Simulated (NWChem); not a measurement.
# the pair SiNH4F···N2H4, step by step

We compute a single-point energy (singlet SiN3H8F, MP2/3-21G), then a single-point energy (singlet SiNH4F, MP2/3-21G), then a single-point energy (singlet N2H4, MP2/3-21G), then a single-point energy (singlet SiNH4F, MP2/3-21G), then a single-point energy (singlet N2H4, MP2/3-21G) of FH8N3Si and its partners. 

The calculation is run with NWChem 7.3.0.

### Step 1. Starting point

The species is SiN3H8F (13 atoms), meant as a singlet with charge 0. The two molecules were placed rigidly side by side, at 1.3 times their contact distance; the pair isn't optimised.

Bond lengths: N1–Si2 1.696 Å, Si2–F3 1.605 Å, N8–N9 1.415 Å, N1–H4 1.006 Å, N1–H5 1.006 Å, Si2–H6 1.479 Å, Si2–H7 1.479 Å, N8–H10 1.014 Å, N8–H11 1.011 Å, N9–H12 1.014 Å, N9–H13 1.011 Å. Some angles: N1–Si2–F3 114.6°, N1–Si2–H6 108.3°, N1–Si2–H7 108.3°, F3–Si2–H6 105.8°, F3–Si2–H7 105.8°, Si2–N1–H4 122.0°, Si2–N1–H5 122.0°, N8–N9–H12 112.7°, N8–N9–H13 108.2°, N9–N8–H10 112.7°.

### Step 2. A single-point energy at MP2/3-21G (run 1)

File a.nw:

```
start a
memory 2200 mb
charge 0
geometry units angstroms noautosym nocenter noautoz
N       -0.770240       0.348690      -0.618690
Si       0.522360      -0.106010       0.379910
F        0.506360      -1.644210       0.836310
H       -0.795340       0.114790      -1.597090
H       -1.690940       0.523190      -0.251890
H        0.447160       0.685890       1.627210
H        1.780660       0.077690      -0.375790
N        4.250730      -4.550040       2.259110
N        4.248140      -3.160010       2.525070
H        3.433500      -5.021560       2.631170
H        4.262720      -4.679890       1.256940
H        3.312010      -2.774370       2.584860
H        4.711170      -3.006890       3.410230
end
basis "ao basis" spherical bse
* library 3-21G
end
scf
thresh 1e-08
maxiter 80
noprint "final vectors analysis"
end
mp2
freeze core 9
tight
end
task mp2 energy
```

On the command line:

```console
$ nwchem a.nw > a.out
```

The program printed:

```text
[...]
  functions       =    65
[...]
  wavefunction    = RHF
[...]
         Total SCF energy =   -553.402765371450
      One-electron energy =  -1198.183611403101
      Two-electron energy =    426.896795937279
 Nuclear repulsion energy =    217.884050094372
        Time for solution =      1.7s
[...]
          Total MP2 energy          -553.892100364575
[...]
```

Wall time 2.7 s (1 thread of AMD EPYC 9R45 (Zen 5), shared host); peak memory 0.15 GiB.

### Step 3. SiNH4F: a single-point energy at MP2/3-21G (run 2)

File calc.nw:

```
echo
start calc
title "FH4NSi energy"
memory 2200 mb

geometry units angstrom noautosym nocenter noautoz
   N    -0.770240    0.348690   -0.618690
   Si    0.522360   -0.106010    0.379910
   F     0.506360   -1.644210    0.836310
   H    -0.795340    0.114790   -1.597090
   H    -1.690940    0.523190   -0.251890
   H     0.447160    0.685890    1.627210
   H     1.780660    0.077690   -0.375790
end

basis spherical bse
   * library 3-21G
end

scf
   thresh 1e-08
   maxiter 80
   print low
end

mp2
   freeze core 7
   tight
end

task mp2 energy
```

On the command line:

```console
$ nwchem calc.nw > calc.out
```

The program printed:

```text
[...]
  functions       =    39
[...]
  wavefunction    = RHF
[...]
         Total SCF energy =   -442.853523652281
      One-electron energy =   -850.314725562067
      Two-electron energy =    288.873246656139
 Nuclear repulsion energy =    118.587955253647
        Time for solution =      0.6s
[...]
          Total MP2 energy          -443.130262789022
[...]
```

It took 1.3 s on 1 thread of AMD EPYC 9R45 (Zen 5), shared host; peak memory 0.1 GiB.

### Step 4. N2H4: the energy at MP2/3-21G (run 3)

File run.nw:

```
start run
title "H4N2"
memory 2200 mb
geometry units au noautosym nocenter noautoz
N    8.03271553  -8.59832946   4.26909919
N    8.02782114  -5.97155345   4.77169075
H    6.48837465  -9.48937312   4.97219069
H    8.05537335  -8.84371039   2.37527236
H    6.25879182  -5.24279947   4.88467747
H    8.90282103  -5.68219859   6.44440072
end
basis "ao basis" spherical bse
* library 3-21G
end
scf
thresh 1e-08
maxiter 80
print low
end
mp2
freeze core 2
tight
end
task mp2
```

On the command line:

```console
$ nwchem run.nw > run.out
```

The program printed:

```text
[...]
  functions       =    26
[...]
  wavefunction    = RHF
[...]
         Total SCF energy =   -110.547893308164
      One-electron energy =   -232.936405847994
      Two-electron energy =     80.554755202496
 Nuclear repulsion energy =     41.833757337333
        Time for solution =      0.1s
[...]
          Total MP2 energy          -110.760562010730
[...]
```

Wall time 0.72 s (1 thread of AMD EPYC 9R45 (Zen 5), shared host); peak memory 0.099 GiB.

### Step 5. SiNH4F among ghost functions: the energy at MP2/3-21G (with ghost functions) (run 4)

File sp.nw:

```
start sp
memory 2200 mb
charge 0

geometry noautosym nocenter noautoz
   N    -0.770240    0.348690   -0.618690
   Si    0.522360   -0.106010    0.379910
   F     0.506360   -1.644210    0.836310
   H    -0.795340    0.114790   -1.597090
   H    -1.690940    0.523190   -0.251890
   H     0.447160    0.685890    1.627210
   H     1.780660    0.077690   -0.375790
   bqN      4.250730    -4.550040     2.259110
   bqN      4.248140    -3.160010     2.525070
   bqH      3.433500    -5.021560     2.631170
   bqH      4.262720    -4.679890     1.256940
   bqH      3.312010    -2.774370     2.584860
   bqH      4.711170    -3.006890     3.410230
end

basis "ao basis" spherical bse
   N library 3-21G
   Si library 3-21G
   F library 3-21G
   H library 3-21G
   bqN library N 3-21G
   bqH library H 3-21G
end

scf
   nopen 0
   rhf
   thresh 1e-08
   maxiter 80
   noprint "final vectors analysis"
end

mp2
   freeze core 7
   tight
end

task mp2 energy
```

On the command line:

```console
$ nwchem sp.nw > sp.out
```

The program printed:

```text
[...]
  functions       =    65
[...]
  wavefunction    = RHF
[...]
         Total SCF energy =   -442.853626203525
      One-electron energy =   -850.312877345925
      Two-electron energy =    288.871295888753
 Nuclear repulsion energy =    118.587955253647
        Time for solution =      1.4s
[...]
          Total MP2 energy          -443.130393509953
[...]
```

Run time: 2.4 s. Hardware: 1 thread of AMD EPYC 9R45 (Zen 5), shared host; peak memory 0.13 GiB.

### Step 6. N2H4 among ghost functions: the energy at MP2/3-21G (with ghost functions) (run 5)

File mol.nw:

```
start mol
memory stack 880 mb heap 220 mb global 1100 mb

geometry units bohr noautosym nocenter noautoz
 N   8.03271553 -8.59832946  4.26909919
 N   8.02782114 -5.97155345  4.77169075
 H   6.48837465 -9.48937312  4.97219069
 H   8.05537335 -8.84371039  2.37527236
 H   6.25879182 -5.24279947  4.88467747
 H   8.90282103 -5.68219859  6.44440072
 bqN     -1.455543     0.658929    -1.169155
 bqSi     0.987117    -0.200330     0.717926
 bqF      0.956882    -3.107107     1.580397
 bqH     -1.502975     0.216922    -3.018063
 bqH     -3.195413     0.988686    -0.476003
 bqH      0.845010     1.296144     3.074981
 bqH      3.364960     0.146813    -0.710140
end

basis spherical bse
 N library 3-21G
 H library 3-21G
 bqN library N 3-21G
 bqSi library Si 3-21G
 bqF library F 3-21G
 bqH library H 3-21G
end

scf
 thresh 1e-08
 maxiter 80
 noprint "final vectors analysis"
end

mp2
 freeze core 2
 tight
end

task mp2 energy
```

On the command line:

```console
$ nwchem mol.nw > mol.out
```

The program printed:

```text
[...]
  functions       =    65
[...]
  wavefunction    = RHF
[...]
         Total SCF energy =   -110.547949859949
      One-electron energy =   -232.935378815233
      Two-electron energy =     80.553671617951
 Nuclear repulsion energy =     41.833757337333
        Time for solution =      1.0s
[...]
          Total MP2 energy          -110.760637692528
[...]
```

It took 1.9 s on 1 thread of AMD EPYC 9R45 (Zen 5), shared host; peak memory 0.13 GiB.

### Step 7. Summary of results

| quantity | value |
| --- | --- |
| run 1, MP2/3-21G: total energy | -553.89210 Eh |
| run 1, MP2/3-21G: correlation energy (9 core orbitals frozen) | -489.3 mEh |
| SiNH4F: total energy | -443.13026 Eh |
| SiNH4F: correlation energy (7 core orbitals frozen) | -276.7 mEh |
| N2H4: total energy | -110.76056 Eh |
| N2H4: correlation energy (2 core orbitals frozen) | -212.7 mEh |
| SiNH4F among ghost functions: total energy | -443.13039 Eh |
| SiNH4F among ghost functions: correlation energy (7 core orbitals frozen) | -276.8 mEh |
| N2H4 among ghost functions: total energy | -110.76064 Eh |
| N2H4 among ghost functions: correlation energy (2 core orbitals frozen) | -212.7 mEh |
| interaction energy of the rigid parts SiNH4F and N2H4 (parts in their own basis; closest atoms 3.49 Å apart) | -0.035 eV |
| interaction energy of the rigid parts SiNH4F and N2H4 (parts in the whole basis, counterpoise; closest atoms 3.49 Å apart) | -0.029 eV |

**Reading.** The interaction energy of the rigid parts SiNH4F and N2H4 (parts in their own basis; closest atoms 3.49 Å apart) is −0.03 eV (−0.8 kcal/mol): the parts attract. Without counterpoise this holds the superposition error of the basis. The interaction energy of the rigid parts SiNH4F and N2H4 (parts in the whole basis, counterpoise; closest atoms 3.49 Å apart) is −0.03 eV (−0.7 kcal/mol): the parts attract. The basis-set superposition error is 0.5 kJ/mol. Mulliken charges (run 1, MP2/3-21G) run from -1.13 on N1 to +1.49 on Si2.
